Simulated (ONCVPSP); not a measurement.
# Ac: generating and testing an ONCV potential

Task: generate the file, and judge it by its errors in other configurations, its logarithmic derivatives, its ghosts and its cutoff.

Method: ONCVPSP 4.0.1, PBEsol, scalar-relativistic.

**1. The design**

The settings as typed:

```json
{
 "element": "actinium (Ac, Z = 89)",
 "type": "optimised norm-conserving Vanderbilt (ONCV)",
 "frozen core": "[Xe] 4f14 5d10",
 "valence charge": "11",
 "reference configuration": "6s2 6p6 6d1.5 7s1.5",
 "partial waves": "6s+7s: rc 2.05 bohr, ncon 3, nbas 7, qcut 4.8 1/bohr, 2 projectors; 6p: rc 2.60 bohr, ncon 3, nbas 6, qcut 5.2 1/bohr, 3 projectors, debl 2 Ha; 6d: rc 3.50 bohr, ncon 4, nbas 7, qcut 3.2 1/bohr, 2 projectors, debl 1.6 Ha; f scattering state at 0.09 Ha: rc 3.15 bohr, ncon 4, nbas 7, qcut 3.8 1/bohr, 1 projector",
 "local potential": "polynomial inside 1.90 bohr (lpopt 5, dvloc0 0 Ha)",
 "core correction": "not asked for"
}
```

The nodes and maxima of the atom's own shells, from an earlier all-electron run, set the scale for the radii.

All-electron outer shells of the reference configuration (PBEsol, scalar-relativistic, ld1.x):

| shell | level (eV) | outermost node (bohr) | outermost maximum (bohr) |
| --- | --- | --- | --- |
| 5d | -79.66 | 0.45 | 0.86 |
| 6s | -40.22 | 0.83 | 1.45 |
| 6p | -19.76 | 0.95 | 1.75 |
| 7s | -3.82 | 1.90 | 3.76 |
| 6d | -2.05 | 1.17 | 2.68 |
| 7p | -1.10 | 2.41 | 5.27 |

**2. Generation**

The input, Ac.dat:

```
# ATOM AND REFERENCE CONFIGURATION
# atsym  z   nc   nv     iexc    psfile
  Ac 89.00   13    4  -116133      upf
#
#   n    l    f
    1    0    2.00
    2    0    2.00
    2    1    6.00
    3    0    2.00
    3    1    6.00
    3    2   10.00
    4    0    2.00
    4    1    6.00
    4    2   10.00
    4    3   14.00
    5    0    2.00
    5    1    6.00
    5    2   10.00
    6    0    2.00
    6    1    6.00
    6    2    1.50
    7    0    1.50
#
# PSEUDOPOTENTIAL AND OPTIMIZATION
# lmax
    3
#
#   l,   rc,      ep,       ncon, nbas, qcut
    0    2.05    0.00    3    7    4.80
    1    2.60    0.00    3    6    5.20
    2    3.50    0.00    4    7    3.20
    3    3.15    0.09    4    7    3.80
#
# LOCAL POTENTIAL
# lloc, lpopt,  rc(5),   dvloc0
    4    5    1.90    0.00
#
# VANDERBILT-KLEINMAN-BYLANDER PROJECTORs
# l, nproj, debl
    0    2    2.50
    1    3    2.00
    2    2    1.60
    3    1    2.30
#
# MODEL CORE CHARGE
# icmod, fcfact, rcfact
    0    0.00    0.00
#
# LOG DERIVATIVE ANALYSIS
# epsh1, epsh2, depsh
   -3.00    5.00    0.02
#
# OUTPUT GRID
# rlmax, drl
    6.00    0.01
#
# TEST CONFIGURATIONS
# ncnf
    4
# nvcnf
#   n    l    f
    4
    6    0    2.00
    6    1    6.00
    6    2    1.00
    7    0    2.00
#
    4
    6    0    2.00
    6    1    6.00
    6    2    1.00
    7    0    1.00
#
    4
    6    0    2.00
    6    1    6.00
    6    2    1.00
    7    0    0.00
#
    4
    6    0    1.00
    6    1    6.00
    6    2    1.00
    7    0    2.00
#
```

On the command line:

```console
$ oncvpsp.x < Ac.dat > Ac.out
```

Output in Ac.out (without the consistency checks and plot data):

```text
ONCVPSP  (Optimized Norm-Conservinng Vanderbilt PSeudopotential)
scalar-relativistic version 4.0.1

#   n    l    f        energy (Ha)
    1    0    2.00    -3.9354542E+03
    2    0    2.00    -7.2650855E+02
    2    1    6.00    -6.0985337E+02
    3    0    2.00    -1.8114885E+02
    3    1    6.00    -1.4849804E+02
    3    2   10.00    -1.1878747E+02
    4    0    2.00    -4.4984132E+01
    4    1    6.00    -3.4309706E+01
    4    2   10.00    -2.3100401E+01
    4    3   14.00    -1.1037778E+01
    5    0    2.00    -9.6401819E+00
    5    1    6.00    -6.4174747E+00
    5    2   10.00    -2.9275647E+00
    6    0    2.00    -1.4779517E+00
    6    1    6.00    -7.2602926E-01
    6    2    1.50    -7.5349089E-02
    7    0    1.50    -1.4019236E-01

Reference configufation results
  iterations    24
  all-electron total energy (Ha)   -2.56974115D+04

Begin loop to  construct optimized pseudo wave functions
and semi-local pseudopoentials for all angular momenta

Calculating optimized projector #   1

 for l=   0

    Fraction of norm inside rc  0.822110
    Optimizing pswf for qcut=   4.80 a_B^-1,  ecut=  11.52 Ha
    Residual kinetic energy error=  8.74D-05 Ha

    Energy error per electron        Cutoff
         Ha          eV             Ha
         0.01000     0.27211        7.42
         0.00100     0.02721        9.46
         0.00010     0.00272       11.99
         0.00001     0.00027       37.84

Calculating optimized projector #   2

 for l=   0

    Fraction of norm inside rc  0.048132
    Optimizing pswf for qcut=   4.80 a_B^-1,  ecut=  11.52 Ha
    Residual kinetic energy error=  3.54D-05 Ha

    Energy error per electron        Cutoff
         Ha          eV             Ha
         0.01000     0.27211        5.99
         0.00100     0.02721        8.62
         0.00010     0.00272       10.86
         0.00001     0.00027       16.60

   Wellstate for l =  1  n =  8
     eigenvalue =   1.2740
     asymptotic potential =   1.7740
     half-point radius =  4.7246

   Wellstate for l =  1  n =  9
     eigenvalue =   3.2740
     asymptotic potential =   3.7740
     half-point radius =  4.2752

Calculating optimized projector #   1

 for l=   1

    Fraction of norm inside rc  0.836827
    Optimizing pswf for qcut=   5.19 a_B^-1,  ecut=  13.49 Ha
    Residual kinetic energy error=  1.37D-06 Ha

    Energy error per electron        Cutoff
         Ha          eV             Ha
         0.01000     0.27211        3.99
         0.00100     0.02721        8.31
         0.00010     0.00272       10.35
         0.00001     0.00027       11.83

Calculating optimized projector #   2

 for l=   1

    Fraction of norm inside rc  0.164446
    Optimizing pswf for qcut=   5.19 a_B^-1,  ecut=  13.49 Ha
    Residual kinetic energy error=  8.59D-06 Ha

    Energy error per electron        Cutoff
         Ha          eV             Ha
         0.01000     0.27211        6.19
         0.00100     0.02721        9.74
         0.00010     0.00272       11.68
         0.00001     0.00027       14.25

Calculating optimized projector #   3

 for l=   1

    Fraction of norm inside rc  0.171528
    Optimizing pswf for qcut=   5.19 a_B^-1,  ecut=  13.49 Ha
    Residual kinetic energy error=  1.67D-04 Ha

    Energy error per electron        Cutoff
         Ha          eV             Ha
         0.01000     0.27211        8.91
         0.00100     0.02721       11.24
         0.00010     0.00272       15.04
         0.00001     0.00027       28.57

   Wellstate for l =  2  n =  9
     eigenvalue =   1.5247
     asymptotic potential =   2.0247
     half-point radius =  6.9748

Calculating optimized projector #   1

 for l=   2

    Fraction of norm inside rc  0.553052
    Optimizing pswf for qcut=   3.20 a_B^-1,  ecut=   5.11 Ha
    Residual kinetic energy error=  2.46D-05 Ha

    Energy error per electron        Cutoff
         Ha          eV             Ha
         0.01000     0.27211        2.59
         0.00100     0.02721        3.65
         0.00010     0.00272        4.69
         0.00001     0.00027        6.41

Calculating optimized projector #   2

 for l=   2

    Fraction of norm inside rc  0.205338
    Optimizing pswf for qcut=   3.20 a_B^-1,  ecut=   5.11 Ha
    Residual kinetic energy error=  6.58D-04 Ha

    Energy error per electron        Cutoff
         Ha          eV             Ha
         0.01000     0.27211        3.74
         0.00100     0.02721        4.90
         0.00010     0.00272        6.88
         0.00001     0.00027       12.69

   Wellstate for l =  3  n =  6
     eigenvalue =   0.0900
     asymptotic potential =   0.5900
     half-point radius = 22.2073

Calculating optimized projector #   1

 for l=   3

    Fraction of norm inside rc  0.051056
    Optimizing pswf for qcut=   3.80 a_B^-1,  ecut=   7.21 Ha
    Residual kinetic energy error=  1.69D-03 Ha

    Energy error per electron        Cutoff
         Ha          eV             Ha
         0.01000     0.27211        5.58
         0.00100     0.02721        7.95
         0.00010     0.00272       19.32
         0.00001     0.00027       23.23

Construct Vanderbilt / Kleinmman-Bylander projectors

B matrix Hermiticity error, ll=   0
   1   2    1.1453E-04

  Orthonormal projector coefficients  6.5127E+00  7.9066E-01

B matrix Hermiticity error, ll=   1
   1   2   -1.9245E-04
   1   3    3.3584E-04
   2   3    1.5747E-04

  Orthonormal projector coefficients  6.3037E+00  1.5469E+00  1.9785E-01

B matrix Hermiticity error, ll=   2
   1   2    5.6763E-05

  Orthonormal projector coefficients  2.7918E+00  3.4775E-01

Pseudoatom total energy  -29.618395

Diagnostic tests using Vanderbilt-Kleinman-Bylander pseudopotentials
  1 or more projectors used as specified by nproj input data

   l    rcore       rmatch      e in        delta e   norm test  slope test

   0   2.0504856   2.1127428  -1.4779517   0.0000402   1.0001313   1.0001695
   0   2.0504856   2.1127428  -0.1401924   0.0000015   1.0000242   1.0000396

   1   2.6048094   2.6838970  -0.7260293   0.0000014   1.0000890   1.0000970
   1   2.6048094   2.6838970   1.2739707   0.0000460   1.0001888   1.0001888
   1   2.6048094   2.6838970   3.2739707   0.0000183   1.0003312   1.0003312

   2   3.5129744   3.6196359  -0.0753491   0.0000000   1.0000160   1.0000176
   2   3.5129744   3.6196359   1.5246509   0.0000105   1.0001012   1.0001012

   3   3.1543605   3.2501338   0.0900000  -0.0000000   0.9999991   0.9999991

 Testing for bound ghosts
   n   l    E NL Schr. Eq   E Basis Diag.   E Cutoff

   1   0       -1.477912       -1.477944     45.00
   2   0       -0.140191       -0.080425     45.00

   2   1       -0.726028       -0.726025     32.93

   3   2       -0.075349       -0.074561     20.88

 Testing for highly-localized positive-energy ghosts
       l    <radius>/rc     E Basis Diag.   E Cutoff

       0        0.293025        2.250130     45.00  WARNING - GHOST(+)

       1        0.743880        6.943966     32.93  WARNING - GHOST(+)

Test configuration 0

   n   l     f        eae           eps        diff
   1   0  2.0000-3935.45422476
   2   0  2.0000 -726.50855198
   2   1  6.0000 -609.85337486
   3   0  2.0000 -181.14884526
   3   1  6.0000 -148.49804137
   3   2 10.0000 -118.78747240
   4   0  2.0000  -44.98413169
   4   1  6.0000  -34.30970605
   4   2 10.0000  -23.10040146
   4   3 14.0000  -11.03777787
   5   0  2.0000   -9.64018186
   5   1  6.0000   -6.41747474
   5   2 10.0000   -2.92756467
   6   0  2.0000   -1.47795172   -1.47791152    4.02D-05
   6   1  6.0000   -0.72602926   -0.72602788    1.38D-06
   6   2  1.5000   -0.07534909   -0.07534906    2.80D-08
   7   0  1.5000   -0.14019236   -0.14019085    1.51D-06

    Total energies and differences
      AE_ref= -2.56974115D+04  AE_tst= -2.56974115D+04  dif=  0.00D+00
      PS_ref= -2.96183951D+01  PS_tst= -2.96183951D+01  dif= -1.07D-14
      PSP excitation error=  1.07D-14

Test configuration 1

   n   l     f        eae           eps        diff
   1   0  2.0000-3935.46954527
   2   0  2.0000 -726.52471717
   2   1  6.0000 -609.86952548
   3   0  2.0000 -181.16489511
   3   1  6.0000 -148.51408653
   3   2 10.0000 -118.80358663
   4   0  2.0000  -45.00007590
   4   1  6.0000  -34.32564960
   4   2 10.0000  -23.11636200
   4   3 14.0000  -11.05373150
   5   0  2.0000   -9.65609187
   5   1  6.0000   -6.43339171
   5   2 10.0000   -2.94362608
   6   0  2.0000   -1.49378079   -1.49330793    4.73D-04
   6   1  6.0000   -0.74011725   -0.74002462    9.26D-05
   6   2  1.0000   -0.08342064   -0.08351505   -9.44D-05
   7   0  2.0000   -0.14605582   -0.14601441    4.14D-05

    Total energies and differences
      AE_ref= -2.56974115D+04  AE_tst= -2.56974433D+04  dif= -3.18D-02
      PS_ref= -2.96183951D+01  PS_tst= -2.96502454D+01  dif= -3.19D-02
      PSP excitation error=  2.97D-05

Test configuration 2

   n   l     f        eae           eps        diff
   1   0  2.0000-3935.68504656
   2   0  2.0000 -726.73965718
   2   1  6.0000 -610.08446339
   3   0  2.0000 -181.37986086
   3   1  6.0000 -148.72905089
   3   2 10.0000 -119.01851887
   4   0  2.0000  -45.21501683
   4   1  6.0000  -34.54057355
   4   2 10.0000  -23.33126348
   4   3 14.0000  -11.26863159
   5   0  2.0000   -9.87072812
   5   1  6.0000   -6.64789949
   5   2 10.0000   -3.15780816
   6   0  2.0000   -1.70698800   -1.70673765    2.50D-04
   6   1  6.0000   -0.95213444   -0.95206223    7.22D-05
   6   2  1.0000   -0.27475934   -0.27479160   -3.23D-05
   7   0  1.0000   -0.32005255   -0.32003500    1.76D-05

    Total energies and differences
      AE_ref= -2.56974115D+04  AE_tst= -2.56972118D+04  dif=  2.00D-01
      PS_ref= -2.96183951D+01  PS_tst= -2.94187772D+01  dif=  2.00D-01
      PSP excitation error= -5.31D-06

Test configuration 3

   n   l     f        eae           eps        diff
   1   0  2.0000-3935.93592602
   2   0  2.0000 -726.98979109
   2   1  6.0000 -610.33458763
   3   0  2.0000 -181.62997802
   3   1  6.0000 -148.97916289
   3   2 10.0000 -119.26859974
   4   0  2.0000  -45.46502090
   4   1  6.0000  -34.79054155
   4   2 10.0000  -23.58119312
   4   3 14.0000  -11.51855450
   5   0  2.0000  -10.12007483
   5   1  6.0000   -6.89698598
   5   2 10.0000   -3.40630549
   6   0  2.0000   -1.95325664   -1.95326868   -1.20D-05
   6   1  6.0000   -1.19506475   -1.19500504    5.97D-05
   6   2  1.0000   -0.48996283   -0.48986438    9.85D-05

    Total energies and differences
      AE_ref= -2.56974115D+04  AE_tst= -2.56967988D+04  dif=  6.13D-01
      PS_ref= -2.96183951D+01  PS_tst= -2.90056754D+01  dif=  6.13D-01
      PSP excitation error= -1.07D-04

Test configuration 4

   n   l     f        eae           eps        diff
   1   0  2.0000-3935.91432206
   2   0  2.0000 -726.96483716
   2   1  6.0000 -610.30960381
   3   0  2.0000 -181.60427055
   3   1  6.0000 -148.95341505
   3   2 10.0000 -119.24281609
   4   0  2.0000  -45.43807705
   4   1  6.0000  -34.76332540
   4   2 10.0000  -23.55372082
   4   3 14.0000  -11.49096969
   5   0  2.0000  -10.08746951
   5   1  6.0000   -6.86215984
   5   2 10.0000   -3.36492168
   6   0  1.0000   -1.86639363   -1.86711468   -7.21D-04
   6   1  6.0000   -1.08232530   -1.08324925   -9.24D-04
   6   2  1.0000   -0.34703508   -0.34606118    9.74D-04
   7   0  2.0000   -0.36601941   -0.36615905   -1.40D-04

    Total energies and differences
      AE_ref= -2.56974115D+04  AE_tst= -2.56957689D+04  dif=  1.64D+00
      PS_ref= -2.96183951D+01  PS_tst= -2.79748205D+01  dif=  1.64D+00
      PSP excitation error= -1.02D-03
```

Wall time 7.5 s (1 thread of AMD EPYC 9R14, shared host).

Partial waves on a coarse radial grid (AE all-electron, PS pseudo):

| r (bohr) | 6d AE | 6d PS |
| --- | --- | --- |
| 0.175 | 0.0275 | 0.0009 |
| 0.350 | 0.1169 | 0.0071 |
| 0.525 | -0.1159 | 0.0229 |
| 0.700 | -0.2428 | 0.0511 |
| 0.875 | -0.2144 | 0.0924 |
| 1.050 | -0.0988 | 0.1456 |
| 1.225 | 0.0440 | 0.2080 |
| 1.400 | 0.1810 | 0.2754 |
| 1.575 | 0.2979 | 0.3431 |
| 1.750 | 0.3905 | 0.4064 |
| 1.925 | 0.4595 | 0.4613 |
| 2.100 | 0.5077 | 0.5049 |
| 2.275 | 0.5387 | 0.5358 |
| 2.450 | 0.5560 | 0.5543 |
| 2.625 | 0.5627 | 0.5621 |
| 2.800 | 0.5614 | 0.5613 |
| 2.975 | 0.5542 | 0.5542 |
| 3.150 | 0.5427 | 0.5427 |
| 3.325 | 0.5283 | 0.5283 |
| 3.500 | 0.5117 | 0.5117 |
| 3.675 | 0.4937 | 0.4937 |
| 3.850 | 0.4747 | 0.4747 |
| 4.025 | 0.4552 | 0.4552 |
| 4.200 | 0.4354 | 0.4354 |
| 4.375 | 0.4155 | 0.4155 |
| 4.550 | 0.3957 | 0.3957 |

**3. The configuration tests of the same run**

The tests as a table, with energies relative to 6s2 6p6 6d1.5 7s1.5.

| valence configuration | charge | ΔE all-electron (eV) | error AE − PS (meV) |
| --- | --- | --- | --- |
| 6s2 6p6 6d1 7s2 | 0 | -0.866 | +0.8 |
| 6s2 6p6 6d1 7s1 | +1 | 5.432 | -0.1 |
| 6s2 6p6 6d1 7s0 | +2 | 16.670 | -2.9 |
| 6s1 6p6 6d1 7s2 | +1 | 44.696 | -28 |

**4. Does it scatter like the atom?**

Taken from the files of the generation run. The phase is arctan(r·R′/R) of the radial function R, unwrapped, with energies in Ha. A pole is an energy at which the radial function vanishes at the test radius. The pseudo phase is shifted by a multiple of π to meet the all-electron one at the reference energy. Levels narrower than the energy grid can be missing from the poles. The last column is the largest difference on the grid between −0.5 and +0.5 Ha.

| channel | radius (bohr) | reference (Ha) | poles AE | poles PS | window around the reference with phases within 0.05 rad (Ha) | largest difference near zero (rad) |
| --- | --- | --- | --- | --- | --- | --- |
| s | 2.08 | -0.14 | -0.67 | -0.67, 2.25 | below 1.7 | 0.000 |
| p | 2.64 | -0.73 | -0.31, 3.81 | -0.31, 3.81 | the whole range | 0.000 |
| d | 3.56 | -0.08 | -2.92, 0.25, 2.34 | 0.25, 2.33, 4.34 | -2.9 to 3.1 | 0.001 |
| f | 3.19 | 0.09 | 0.12, 1.88, 4.88 | 0.12, 2.93 | 0.0 to 0.3 | 0.110 |

Phases (rad) along the scan:

```csv
E (Ha),f AE,f PS,d AE,d PS
-2.98,1.428,1.428,1.437,-1.704
-2.54,1.415,1.415,-1.717,-1.717
-2.10,1.399,1.398,-1.735,-1.735
-1.66,1.375,1.374,-1.762,-1.762
-1.22,1.339,1.339,-1.807,-1.807
-0.78,1.273,1.276,-1.906,-1.906
-0.34,1.076,1.098,-2.429,-2.429
0.10,-1.534,-1.533,-4.572,-4.572
0.54,-2.351,-2.108,-4.897,-4.897
0.98,-4.235,-3.486,-5.892,-5.898
1.42,-4.585,-4.344,-7.581,-7.581
1.86,-4.708,-4.544,-7.768,-7.768
2.30,-4.809,-4.632,-7.848,-7.850
2.74,-5.013,-4.690,-7.916,-7.924
3.18,-6.834,-4.743,-8.026,-8.097
3.62,-7.638,-4.830,-8.726,-10.586
4.06,-7.761,-5.740,-10.721,-10.931
4.50,-7.818,-7.709,-10.889,-11.030
4.94,-7.859,-7.808,-10.948,-11.239
```

**5. Plane-wave cutoff and ghosts**

Read off the output, the cutoffs (Ha) at which the residual kinetic energy of the hardest occupied pseudo-wave falls to 1 and 0.1 mHa per electron: 9.5 Ha and 12 Ha.

The program's own ghost test: no bound ghost flagged; GHOST(+) flagged for s at 61.2 eV, p at 189.0 eV.

Cutoff (Ha) at which the first wave of each channel reaches a given error (Ha per electron):

| error | s | p | d | f |
| --- | --- | --- | --- | --- |
| 1.0e-02 | 7.4 | 4.0 | 2.6 | 5.6 |
| 3.2e-03 | 8.5 | 6.8 | 3.2 | 6.7 |
| 1.0e-03 | 9.5 | 8.3 | 3.7 | 7.9 |
| 3.2e-04 | 10.6 | 9.4 | 4.1 | 16.4 |
| 1.0e-04 | 12.0 | 10.4 | 4.7 | 19.3 |
| 3.2e-05 | 23.9 | 11.1 | 5.4 | 21.3 |
| 1.0e-05 | 37.8 | 11.8 | 6.4 | 23.2 |

**6. Results**

| quantity | value |
| --- | --- |
| cutoffs for 1 and 0.1 mHa per electron, occupied waves | 9.5 Ha and 12 Ha |
| bound ghosts | none found |
| GHOST(+) flags | s at 61 eV, p at 189 eV |
| largest test error (AE − PS) | -28 meV, for 6s1 6p6 6d1 7s2 |
| largest phase difference near zero energy, channels read | 0.110 rad |

**Reading.** By total energies transferability is fair: the largest error is 28 meV on 44.7 eV, for 6s1 6p6 6d1 7s2. The potential is soft on the atom at that tolerance: the looser tolerance needs 9.5 Ha. No bound ghost shows below the valence levels. Near zero energy the largest phase difference among the channels read is 0.11 rad, in the f channel. The program also flags highly localised states, GHOST(+) (s, p). These are tests on the free atom; a crystal test is still owed.
